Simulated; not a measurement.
**Ionisation energy and size from Rf³⁺ to Hs³⁺**

The task here is to estimate one member of a computed series from the others.

The numbers are computed with a radial shooting solver on a logarithmic mesh, Libxc functionals (scalar-relativistic Kohn-Sham, PBE, spin-polarised, spherical densities, point nucleus; open shells are filled with parallel spins first), except any that are marked as measured or tabulated.

1 further run of the same task is left out (set aside as unsound or not needed).

## The system

* species: Rf³⁺, Db³⁺, Sg³⁺, Bh³⁺, Hs³⁺
* runs: 10, each species and its next ion

Set-up of the first run:

Settings of this run:

```text
Z 104
configuration [Rn] 5f14 7s1
relativity scalar-relativistic
functional pbe,pbe
spin polarised
nucleus point
c 137.035999084
```

The run is started by

```sh
> python run_ks.py task.json out
```

The same process makes all the runs of this session.

Among the steps run: Rf³⁺, [Rn] 5f14 7s1; Rf⁴⁺, [Rn] 5f14; Db³⁺, [Rn] 5f14 6d2; Db⁴⁺, [Rn] 5f14 6d1; Sg³⁺, [Rn] 5f14 6d3; Sg⁴⁺, [Rn] 5f14 6d2; Bh³⁺, [Rn] 5f14 6d4; Bh⁴⁺, [Rn] 5f14 6d3; Hs³⁺, [Rn] 5f14 6d4 7s1; Hs⁴⁺, [Rn] 5f14 6d4.

One table of the session follows, with a row left open; its other results are not shown here.

```
species  Δ-SCF (eV)  −ε(HOMO) (eV)  its <r> (bohr)
   Rf³⁺      32.319         28.499            2.69
   Db³⁺      33.172         28.001            2.06
   Sg³⁺           ?              ?               ?
   Bh³⁺      37.542         31.995            1.89
   Hs³⁺      39.237         34.777            2.34
```

Q: Estimate the row for Sg³⁺ from the others.

**Answer.** Δ-SCF (eV): 35.393; −ε(HOMO) (eV): 30.032; its <r> (bohr): 1.97. In the column «Δ-SCF (eV)» it lies between Db³⁺ (33.172) and Bh³⁺ (37.542).

Open shells are spherical and high-spin; term and fine-structure splittings are not resolved. Spin-orbit splitting is averaged out at the scalar-relativistic level.

Timing: 10 timed runs behind this took 0.4 to 0.41 s of wall time each (median 0.41 s), on one thread (processor not recorded).
